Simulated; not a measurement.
# TiPd: which structure is lowest, part 3 of 3

Which of 2 starting structures gives the lowest energy for TiPd? Each is relaxed alike.

DFT PBE, scalar-relativistic, plane waves, PAW. The steps go on from the part before.

### Step 8. Relaxing cell and atoms (candidate B)

input.yaml reads:

```yaml
crystal:
  lattice:
    - [2.8176411564, 0.0, 0.0]
    - [0.0, 2.8176411564, 0.0]
    - [0.0, 0.0, 3.9309025611]
  atoms:
    - { symbol: Ti, position: [0.5, 0.5, 0.5] }
    - { symbol: Pd, position: [0.0, 0.0, 0.0] }
basis:
  ecutwfc: 420
kpoints:
  mp_grid: { grid: [20, 20, 14] }
hamiltonian:
  xc: pbe
scf:
  occupations: { method: gaussian, width: 0.1 }
output:
  forces: true
  stress: true
  eigenvalues: true
relax:
  adjacent_minimum: "off"
  f_tol: 0.01
  max_steps: 80
  cell: { stress_tol: 0.05 }
```

The run is started by

```
dft run input.yaml --threads 1 --pin off --max-ram 2560MiB --backend cpu --events-out ev --progress --plain --runs-dir out
```

The program printed:

```text
Warning: RAYON_NUM_THREADS=1 ignored (pool sized by the plan → 1); use --threads N
Engine: dft, x86_64-unknown-linux-gnu
Pseudopotentials: kind: paw
Pseudopotential: Ti, paw, valence charge 12, recommended cutoff 420 eV (normal), Ti.paw
Pseudopotential: Pd, paw, valence charge 18, recommended cutoff 420 eV (normal), Pd.paw
Functional definition: PBE
  parameter kappa = 0.804
  parameter beta = 0.06672455060314922
  exchange = pbe_x(kappa = kappa, mu = beta*pi^2/3)
  correlation = pbe_c(beta = beta)
Crystal: 2 atoms, lattice volume = 31.208 Å³
Basis set: ecut = 420 eV, 625 PW (Γ), exchange–correlation on 40×40×54 points (8 copies of the dense FFT grid, shifted against one another)
Bands: 19, of which v1, the nominal top of the filled ones, is band 15 counted from 1 (14 counted from 0)
Symmetry: 16 space group operations
Space group: P4/mmm (ITA 123), of the structure as read, at distance tolerance 3.1e-5 Å
k-points: 528 of 5600
Non-local potential: Ti, projectors of the file, l = 0: 3, l = 1: 2, l = 2: 3, l = 3: 1
Non-local potential: Pd, projectors of the file, l = 0: 2, l = 1: 2, l = 2: 2, l = 3: 1
PAW form: soft (Blöchl's): semilocal exchange-correlation on the pseudo side does not see the compensation charge
PAW one-centre angular grid: Ti, 590 points (default); XC on 64 Gauss nodes
PAW one-centre angular grid: Pd, 590 points (default); XC on 64 Gauss nodes
Initial density: superposition of atomic densities (neutral atoms: chi_scale 0, normalization atom), corrected by the library's trained network
Initial wavefunctions: pseudopotential atomic-orbital guess
Functional: x = pbe(κ = 0.804, μ = 0.2195149727645171), c = pbe(β = 0.06672455060314922)
SCF iter   1: F=—  HF=-9473.584868 eV  |F-HF|=—  |Δ(HF+E_count)|=         —  Δρ=3.15e-3  dr2=5.43e-3  ethr=1.77e-3  ⟨swp⟩=4.7  Hψ=40909  notcnv=0
preconditioner: auto → none  [metal: Δε(μ)=0.000 eV  Ē_g=4.825 eV  σ=0.100 eV  W_gap=0.00  n_scr=6 (ndim 8)  ℏωp=24.9 eV  f_vac=0.000  D(μ)=2.38/eV (n_scr^D=28)  sad-step TF]
SCF iter   2: F=—  HF=-9473.585056 eV  |F-HF|=—  |Δ(HF+E_count)|=   1.88e-4  Δρ=2.27e-3  dr2=3.77e-3  ethr=1.81e-5  ⟨swp⟩=1.6  Hψ=15184  notcnv=0
SCF iter   3: F=—  HF=-9473.584385 eV  |F-HF|=—  |Δ(HF+E_count)|=   6.71e-4  Δρ=4.51e-4  dr2=3.39e-5  ethr=1.26e-5  ⟨swp⟩=2.0  Hψ=12362  notcnv=0
SCF iter   4: F=—  HF=-9473.584348 eV  |F-HF|=—  |Δ(HF+E_count)|=   3.73e-5  Δρ=1.13e-4  dr2=3.03e-6  ethr=1.13e-7  ⟨swp⟩=2.1  Hψ=14816  notcnv=0
SCF iter   5: F=—  HF=-9473.584348 eV  |F-HF|=—  |Δ(HF+E_count)|=   1.16e-7  Δρ=3.98e-5  dr2=3.60e-7  ethr=1.01e-8  ⟨swp⟩=2.0  Hψ=12505  notcnv=0
SCF iter   6: F=-9473.584348 eV  HF=-9473.584348 eV  |F-HF|=9.99e-10  |Δ(HF+E_count)|=   8.70e-8  Δρ=6.00e-6  dr2=4.87e-9  ethr=3.33e-10  ⟨swp⟩=4.4  Hψ=33028  notcnv=0
the search or the solves at the SCF's close seem to have found levels that the self-consistency loop had missed (the run counts 2). By its estimate they hold under 1e-12 electrons; where the run keeps them, the occupations were computed again with them
SCF 1 converged in 6 iterations: F = -9473.584348 eV  dr2 = 4.87e-9
relax step   1: F+E_penalty+E_count = -9473.58434802 eV  Δ(F+E_penalty+E_count) = +0.000e0 eV  max|allowed force component| = 1.578e-30 eV/Å  Δτ_max = 0.0000 Å  P = -0.138 GPa  Ω = 31.208 Å³  (6 SCF iters, dr2 threshold 1.00e-7 eV, accepted)
Crystal: 2 atoms, lattice volume = 31.160 Å³
Initial density: handed on by an earlier stage of this run
Initial wavefunctions: those handed on with the density
iter 1 solved again at ethr=3.42e-6 eV; its pass at ethr=3.10e-3 eV (dr2=1.03e-3 eV) is discarded
SCF iter   1: F=—  HF=-9473.587147 eV  |F-HF|=—  |Δ(HF+E_count)|=         —  Δρ=2.00e-3  dr2=8.14e-4  ethr=3.42e-6  ⟨swp⟩=2.0  Hψ=52036  notcnv=0
preconditioner: auto → none  [metal: Δε(μ)=0.005 eV  Ē_g=4.815 eV  σ=0.100 eV  W_gap=0.03  n_scr=6 (ndim 8)  ℏωp=24.9 eV  f_vac=0.000  D(μ)=2.45/eV (n_scr^D=28)]
SCF iter   2: F=—  HF=-9473.586972 eV  |F-HF|=—  |Δ(HF+E_count)|=   1.75e-4  Δρ=8.17e-4  dr2=9.73e-5  ethr=2.71e-6  ⟨swp⟩=2.4  Hψ=13419  notcnv=0
SCF iter   3: F=—  HF=-9473.586965 eV  |F-HF|=—  |Δ(HF+E_count)|=   7.08e-6  Δρ=2.71e-4  dr2=8.99e-6  ethr=3.24e-7  ⟨swp⟩=1.5  Hψ=10313  notcnv=0
SCF iter   4: F=—  HF=-9473.586965 eV  |F-HF|=—  |Δ(HF+E_count)|=   6.90e-7  Δρ=4.69e-5  dr2=5.53e-7  ethr=3.00e-8  ⟨swp⟩=2.3  Hψ=12624  notcnv=0
iter 5 did not close the SCF: its close was put off for the readings that it lacked (scf_convergence_deferred on its scf_iter line)
SCF iter   5: F=-9473.586965 eV  HF=-9473.586965 eV  |F-HF|=4.89e-9  |Δ(HF+E_count)|=   6.49e-8  Δρ=1.24e-5  dr2=2.25e-8  ethr=1.84e-9  ⟨swp⟩=2.0  Hψ=13763  notcnv=0
SCF iter   6: F=-9473.586965 eV  HF=-9473.586965 eV  |F-HF|=4.37e-11  |Δ(HF+E_count)|=  7.46e-10  Δρ=2.33e-6  dr2=7.05e-10  ethr=7.51e-11  ⟨swp⟩=1.5  Hψ=30534  notcnv=0
the search or the solves at the SCF's close seem to have found levels that the self-consistency loop had missed (the run counts 2). By its estimate they hold under 1e-12 electrons; where the run keeps them, the occupations were computed again with them
SCF 2 converged in 6 iterations: F = -9473.586965 eV  dr2 = 7.05e-10
relax step   2: F+E_penalty+E_count = -9473.58696536 eV  Δ(F+E_penalty+E_count) = -2.617e-3 eV  max|allowed force component| = 1.996e-28 eV/Å  Δτ_max = 0.0000 Å  P = +0.289 GPa  Ω = 31.160 Å³  energy of the carried Pulay correction = +2.351e-5 eV  (6 SCF iters, dr2 threshold 2.00e-7 eV, accepted)
Crystal: 2 atoms, lattice volume = 31.251 Å³
iter 1 solved again at ethr=4.20e-6 eV; its pass at ethr=3.10e-3 eV (dr2=1.26e-3 eV) is discarded
SCF iter   1: F=—  HF=-9473.587130 eV  |F-HF|=—  |Δ(HF+E_count)|=         —  Δρ=1.46e-3  dr2=1.29e-3  ethr=4.20e-6  ⟨swp⟩=1.0  Hψ=41768  notcnv=0
preconditioner: auto → none  [metal: Δε(μ)=0.004 eV  Ē_g=4.819 eV  σ=0.100 eV  W_gap=0.02  n_scr=6 (ndim 8)  ℏωp=24.9 eV  f_vac=0.000  D(μ)=2.46/eV (n_scr^D=28)]
SCF iter   2: F=—  HF=-9473.587000 eV  |F-HF|=—  |Δ(HF+E_count)|=   1.30e-4  Δρ=4.54e-4  dr2=1.30e-4  ethr=4.20e-6  ⟨swp⟩=1.0  Hψ=10040  notcnv=0
SCF iter   3: F=—  HF=-9473.586975 eV  |F-HF|=—  |Δ(HF+E_count)|=   2.50e-5  Δρ=1.17e-4  dr2=6.85e-6  ethr=4.32e-7  ⟨swp⟩=1.7  Hψ=10683  notcnv=0
iter 4 did not close the SCF: its close was put off for the readings that it lacked (scf_convergence_deferred on its scf_iter line)
SCF iter   4: F=-9473.586974 eV  HF=-9473.586974 eV  |F-HF|=4.98e-9  |Δ(HF+E_count)|=   6.39e-7  Δρ=2.91e-5  dr2=7.98e-8  ethr=2.28e-8  ⟨swp⟩=2.0  Hψ=11465  notcnv=0
iter 5 did not close the SCF: its close was put off for the readings that it lacked (scf_convergence_deferred on its scf_iter line)
SCF iter   5: F=-9473.586974 eV  HF=-9473.586974 eV  |F-HF|=1.23e-9  |Δ(HF+E_count)|=   1.85e-8  Δρ=5.46e-6  dr2=5.04e-9  ethr=2.66e-10  ⟨swp⟩=2.5  Hψ=16490  notcnv=0
SCF iter   6: F=-9473.586974 eV  HF=-9473.586974 eV  |F-HF|=1.82e-12  |Δ(HF+E_count)|=  4.18e-11  Δρ=7.39e-7  dr2=8.61e-11  ethr=1.68e-11  ⟨swp⟩=1.5  Hψ=26452  notcnv=0
the search or the solves at the SCF's close seem to have found levels that the self-consistency loop had missed (the run counts 2). By its estimate they hold under 1e-12 electrons; where the run keeps them, the occupations were computed again with them
SCF 3 converged in 6 iterations: F = -9473.586974 eV  dr2 = 8.61e-11
relax step   3: F+E_penalty+E_count = -9473.58697442 eV  Δ(F+E_penalty+E_count) = -9.064e-6 eV  max|allowed force component| = 1.676e-30 eV/Å  Δτ_max = 0.0000 Å  P = -0.165 GPa  Ω = 31.251 Å³  energy of the carried Pulay correction = -1.855e-6 eV  (6 SCF iters, dr2 threshold 2.00e-7 eV, accepted)
Crystal: 2 atoms, lattice volume = 31.218 Å³
iter 1 solved again at ethr=5.83e-7 eV; its pass at ethr=3.10e-3 eV (dr2=1.75e-4 eV) is discarded
SCF iter   1: F=—  HF=-9473.587025 eV  |F-HF|=—  |Δ(HF+E_count)|=         —  Δρ=5.42e-4  dr2=1.78e-4  ethr=5.83e-7  ⟨swp⟩=1.0  Hψ=41565  notcnv=0
preconditioner: auto → none  [metal: Δε(μ)=0.004 eV  Ē_g=4.807 eV  σ=0.100 eV  W_gap=0.02  n_scr=6 (ndim 8)  ℏωp=24.9 eV  f_vac=0.000  D(μ)=2.45/eV (n_scr^D=28)]
SCF iter   2: F=—  HF=-9473.587012 eV  |F-HF|=—  |Δ(HF+E_count)|=   1.35e-5  Δρ=1.69e-4  dr2=1.79e-5  ethr=5.83e-7  ⟨swp⟩=1.0  Hψ=10040  notcnv=0
SCF iter   3: F=—  HF=-9473.587001 eV  |F-HF|=—  |Δ(HF+E_count)|=   1.06e-5  Δρ=4.29e-5  dr2=9.51e-7  ethr=5.98e-8  ⟨swp⟩=1.7  Hψ=10679  notcnv=0
iter 4 did not close the SCF: its close was put off for the readings that it lacked (scf_convergence_deferred on its scf_iter line)
SCF iter   4: F=-9473.587001 eV  HF=-9473.587001 eV  |F-HF|=5.97e-10  |Δ(HF+E_count)|=   8.82e-8  Δρ=1.05e-5  dr2=1.03e-8  ethr=3.17e-9  ⟨swp⟩=2.0  Hψ=11367  notcnv=0
iter 5 did not close the SCF: its close was put off for the readings that it lacked (scf_convergence_deferred on its scf_iter line)
SCF iter   5: F=-9473.587001 eV  HF=-9473.587001 eV  |F-HF|=1.58e-10  |Δ(HF+E_count)|=   2.46e-9  Δρ=2.06e-6  dr2=6.96e-10  ethr=3.42e-11  ⟨swp⟩=2.5  Hψ=15835  notcnv=0
SCF iter   6: F=-9473.587001 eV  HF=-9473.587001 eV  |F-HF|=1.82e-12  |Δ(HF+E_count)|=  1.64e-11  Δρ=2.77e-7  dr2=1.21e-11  ethr=2.32e-12  ⟨swp⟩=1.0  Hψ=25645  notcnv=0
SCF 4 converged in 6 iterations: F = -9473.587001 eV  dr2 = 1.21e-11
relax step   4: F+E_penalty+E_count = -9473.58700117 eV  Δ(F+E_penalty+E_count) = -2.675e-5 eV  max|allowed force component| = 1.890e-28 eV/Å  Δτ_max = 0.0000 Å  P = -0.001 GPa  Ω = 31.218 Å³  energy of the carried Pulay correction = +7.400e-6 eV  (6 SCF iters, dr2 threshold 6.97e-8 eV, accepted)
Initial wavefunctions: pseudopotential atomic-orbital guess (no wavefunctions were taken with the density)
iter 1 solved again at ethr=3.45e-8 eV; its pass at ethr=3.10e-3 eV (dr2=1.03e-5 eV) is discarded
SCF iter   1: F=—  HF=-9473.586951 eV  |F-HF|=—  |Δ(HF+E_count)|=         —  Δρ=2.08e-4  dr2=3.17e-7  ethr=3.45e-8  ⟨swp⟩=3.0  Hψ=65887  notcnv=0
preconditioner: auto → none  [metal: Δε(μ)=0.004 eV  Ē_g=4.812 eV  σ=0.100 eV  W_gap=0.02  n_scr=6 (ndim 8)  ℏωp=24.9 eV  f_vac=0.000  D(μ)=2.45/eV (n_scr^D=28)]
SCF iter   2: F=—  HF=-9473.586978 eV  |F-HF|=—  |Δ(HF+E_count)|=   2.64e-5  Δρ=1.04e-4  dr2=7.36e-8  ethr=1.06e-9  ⟨swp⟩=1.3  Hψ=10505  notcnv=0
SCF iter   3: F=—  HF=-9473.586987 eV  |F-HF|=—  |Δ(HF+E_count)|=   9.17e-6  Δρ=4.20e-6  dr2=8.05e-10  ethr=2.45e-10  ⟨swp⟩=1.2  Hψ=10135  notcnv=0
SCF iter   4: F=—  HF=-9473.586987 eV  |F-HF|=—  |Δ(HF+E_count)|=   1.16e-8  Δρ=7.40e-7  dr2=1.08e-10  ethr=2.68e-12  ⟨swp⟩=2.0  Hψ=16829  notcnv=0
iter 5 did not close the SCF: its close was put off for the readings that it lacked (scf_convergence_deferred on its scf_iter line)
SCF iter   5: F=-9473.586987 eV  HF=-9473.586987 eV  |F-HF|=1.82e-12  |Δ(HF+E_count)|=  7.09e-11  Δρ=1.54e-7  dr2=1.92e-12  ethr=1.00e-12  ⟨swp⟩=1.9  Hψ=12877  notcnv=0
SCF iter   6: F=-9473.586987 eV  HF=-9473.586987 eV  |F-HF|=1.82e-12  |Δ(HF+E_count)|=  5.46e-12  Δρ=2.48e-8  dr2=6.56e-14  ethr=1.00e-12  ⟨swp⟩=3.0  Hψ=38092  notcnv=0
SCF 5 converged in 6 iterations: F = -9473.586987 eV  dr2 = 6.56e-14
relax step   5: F+E_penalty+E_count = -9473.58698673 eV  Δ(F+E_penalty+E_count) = +1.444e-5 eV  max|allowed force component| = 2.016e-28 eV/Å  Δτ_max = 0.0000 Å  P = +0.000 GPa  Ω = 31.218 Å³  stress off target by 4.78e-3 GPa  SCF on the basis re-selected at this cell (its energy is not comparable with the rows above)  (6 SCF iters)
basis re-selected at this cell: Δ(F+E_penalty+E_count) = +1.444e-5 eV, ΔP = +0.001 GPa vs the last step (what re-selecting the basis moved, of the pressure what is left beyond the Pulay correction that the steps carried, after the strain that the cell walked since its last selection, with what the two solves' SCF thresholds leave and, on support functions, any second-order correction that the steps lacked; it is no measure of the basis error at this ecutwfc). This SCF's stress stands 4.78e-3 GPa from its target on what of the cell is left free (relax.cell.stress_tol is 5.00e-2 GPa) and its largest allowed force component is 2.02e-28 eV/Å (relax.f_tol is 1.00e-2 eV/Å): within both
SCF converged after 6 iterations
Free energy (F): -9473.586987 eV
Harris-Foulkes:  -9473.586987 eV  (|F-HF|=1.82e-12)
Internal energy: -9473.574717 eV  (E = F + TS)
E sigma→0 (E₀):  -9473.580852 eV
Entropy (-TS):   -0.012269 eV (-6.135 meV/atom)
Fermi energy:    17.304459 eV
--- Per-component energies (eV) ---
  E_band       = -312.838428
  E_kinetic    = 786.216921
  E_local      = -2709.497992  (includes V_loc(G=0)·N_el)
  E_nonlocal   = 222.769868
  E_hartree    = 1110.893725
  E_xc         = -267.325282
  E_vxc        = -335.156476  (∫ρ·V_xc dr)
  E_paw        = -4796.707126  (= ΣΔE_a)
  E_vpaw       = -498.958522  (= ΣTr[D̂ρ^β])
  E_aug_tail   = 0.000322  (compensation charges beyond the density's cutoff)
  E_ewald      = -3819.925154
  E_smearing   = -0.012269  (= −TS)
  E_closure    = 0.000000  (closes the sum)
  Σ components = -9473.586987   (vs F -9473.586987, Δ=0.00e0)
--- Forces (eV/Å), atoms counted from 1 ---
  atom   1  Ti    -0.00000000     0.00000000     0.00000000
  atom   2  Pd     0.00000000     0.00000000     0.00000000
  max |Σ_I F_I| component: 2.94e-28 eV/Å
--- Stress (GPa, compression-positive) ---
       -0.002347      -0.000000       0.000000
       -0.000000      -0.002347      -0.000000
        0.000000      -0.000000       0.004781
  P = ⅓ Tr σ = 0.0000 GPa (0.000 kbar)
--- Band table (eV; the first three rows and the last of 528) ---
  k-point 0: bands = ["-67.7472", "-39.7468", "-33.5014", "-33.3516", "-33.3516", "-16.0587", "-15.7287", "-15.7287", "10.1240", "12.1049", "12.2779", "14.4571", "14.4571", "15.4694", "16.8653", "17.9463", "19.9543", "19.9543", "20.2390"]
  k-point 1: bands = ["-67.7472", "-39.7469", "-33.5013", "-33.3516", "-33.3516", "-16.0603", "-15.7288", "-15.7288", "10.1851", "12.1320", "12.2912", "14.4685", "14.4685", "15.4725", "16.8367", "17.8717", "19.9010", "19.9010", "20.2328"]
  k-point 2: bands = ["-67.7472", "-39.7472", "-33.5009", "-33.3516", "-33.3516", "-16.0647", "-15.7290", "-15.7290", "10.3646", "12.2110", "12.3291", "14.5013", "14.5013", "15.4813", "16.7562", "17.6280", "19.7549", "19.7549", "19.7568"]
  k-point 527: bands = ["-67.7231", "-39.6386", "-33.4923", "-33.4923", "-33.4732", "-16.1189", "-16.1189", "-15.9848", "12.4121", "13.1910", "13.1910", "14.9586", "15.1992", "16.2908", "16.2908", "16.4110", "19.3203", "21.0180", "25.6729"]
--- Relaxed structure (4 steps of the walk, 4 accepted, 1 SCFs on fresh bases) ---
  F+E_penalty+E_count = -9473.58698673 eV   max|allowed force component| = 2.016e-28 eV/Å   (the final SCF, on the basis selected at the relaxed cell)
  cell:  # Å, volume = 31.2178 Å³
    - [2.8361388442573188, 1.7236071493344218e-34, 0.0]
    - [1.7236071493344218e-34, 2.8361388442573188, 0.0]
    - [0.0, 0.0, 3.8810390097331693]
  atoms:
    - { symbol: Ti, position: [0.5, 0.5, 0.5000000000000001] }
    - { symbol: Pd, position: [1.7889147327639342e-35, 2.0066884012580512e-36, 0.0] }
```

Wall time 62 s (1 thread of Intel Xeon 6975P-C (Granite Rapids), shared host); peak memory 0.59 GiB.

Step by step:

```csv
step,E - E(step 1) (eV/cell),largest force component (eV/Å),pressure (GPa),volume (Å³)
1,0.0000,0.0000,-0.14,31.21
2,-0.0026,0.0000,0.29,31.16
3,-0.0026,0.0000,-0.17,31.25
4,-0.0027,0.0000,0.00,31.22
5,-0.0026,0.0000,0.00,31.22
```

Step 1 is the start. Step 5 repeats the geometry before it on a plane-wave basis chosen anew for that cell, so its energy need not be comparable with the rows above.

|  | before | after | change |
| --- | --- | --- | --- |
| a (Å) | 2.818 | 2.836 | +0.7 % |
| b (Å) | 2.818 | 2.836 | +0.7 % |
| c (Å) | 3.931 | 3.881 | -1.3 % |
| volume (Å³/atom) | 15.60 | 15.61 | 0.0 % |
| shortest distance (Å) | 2.799 | 2.791 | -0.3 % |
| space group (0.01 Å) | P4/mmm | P4/mmm | same |

The run keeps the 16 symmetry operations of the start, so it could not have lowered the symmetry.

### Step 9. Variant: ecutwfc 250 eV

input.yaml reads:

```yaml
crystal:
  lattice:
    - [2.8361388443, 0.0, 0.0]
    - [0.0, 2.8361388443, 0.0]
    - [0.0, 0.0, 3.8810390097]
  atoms:
    - { symbol: Ti, position: [0.5, 0.5, 0.5] }
    - { symbol: Pd, position: [0.0, 0.0, 0.0] }
basis:
  ecutwfc: "250 eV"
kpoints:
  mp_grid: { grid: [20, 20, 14] }
hamiltonian:
  xc: pbe
scf:
  occupations: { method: gaussian, width: 0.1 }
output:
  forces: true
  eigenvalues: true
  stress: true
```

The run is started by

```
dft run input.yaml --threads 1 --pin off --max-ram 2560MiB --backend cpu --events-out ev --progress --plain --runs-dir out
```

The program printed, shortened:

```text
Warning: basis.ecutwfc = 250 eV is below the records' recommended 420 eV, and the density's cutoff is lower with it unless basis.ecutrho_ratio is high enough to keep the records' density cutoff: compare with a run at a higher cutoff
Warning: RAYON_NUM_THREADS=1 ignored (pool sized by the plan → 1); use --threads N
[...]
Pseudopotentials: kind: paw
Pseudopotential: Ti, paw, valence charge 12, recommended cutoff 420 eV (normal), Ti.paw
Pseudopotential: Pd, paw, valence charge 18, recommended cutoff 420 eV (normal), Pd.paw
Functional definition: PBE
[...]
--- Forces (eV/Å), atoms counted from 1 ---
  atom   1  Ti     0.00000000     0.00000000     0.00000000
  atom   2  Pd    -0.00000000    -0.00000000     0.00000000
[...]
--- Stress (GPa, compression-positive) ---
        1.096357       0.000000       0.000000
        0.000000       1.096357       0.000000
        0.000000       0.000000       2.788267
  P = ⅓ Tr σ = 1.6603 GPa (16.603 kbar)
--- Band table (eV; the first three rows and the last of 528) ---
  k-point 0: bands = ["-68.3512", "-40.1210", "-33.9045", "-33.7716", "-33.7716", "-16.2962", "-15.9778", "-15.9778", "10.1320", "12.0857", "12.2098", "14.4061", "14.4061", "15.4951", "16.8545", "18.0028", "20.1234", "20.1234", "20.3062"]
[...]
```

Run time: 8.5 s. Hardware: 1 thread of Intel Xeon 6975P-C (Granite Rapids), shared host; peak memory 0.45 GiB.

```csv
run,ending,energy change,pressure (GPa),gap (eV),force (eV/Å),cycles,time
step 8,converged,0,0.0,0.00,0.00,-,62 s
variant,converged,+1.35 eV/atom,1.7,0.00,0.00,6,8.5 s
```

Changing the cutoff moves the energy by +1.35 eV/atom, and the pressure goes from 0.0 to 1.7 GPa. The lower cutoff gives the higher energy: the smaller basis describes the state less well. The log warns that the cutoff is under what these potentials recommend, so the shift is basis error. These settings are too coarse to quote as the system's properties.

### Step 10. What came out

This closing draws on all 3 parts. Changes of volume or cell count from the first structure of part 1.

Formation energies count from the elements, computed with the same settings in runs not shown here.

| candidate | start | space group at the end | atoms | volume (Å³/atom) | energy above the lowest (meV/atom) | gap on the mesh (eV) | formation energy (eV/atom) |
| --- | --- | --- | --- | --- | --- | --- | --- |
| A | CuAu (L1_0) type (P4/mmm, No. 123) | P4/mmm | 2 | 15.61 | 0.0 | 0.00 | -0.531 |
| B | litharge type (P4/nmm, No. 129) | P4/mmm | 2 | 15.61 | 0.0 | 0.00 | -0.531 |

**Reading.** A and B end within 0.1 meV/atom of each other in the same space group, most likely the same structure. Other structures, not tried here, may lie lower. Candidate B ended in another space group than at the start: P4/nmm to P4/mmm. With -0.53 eV/atom the lowest lies under the elements, which doesn't yet make it stable against other compounds of them.
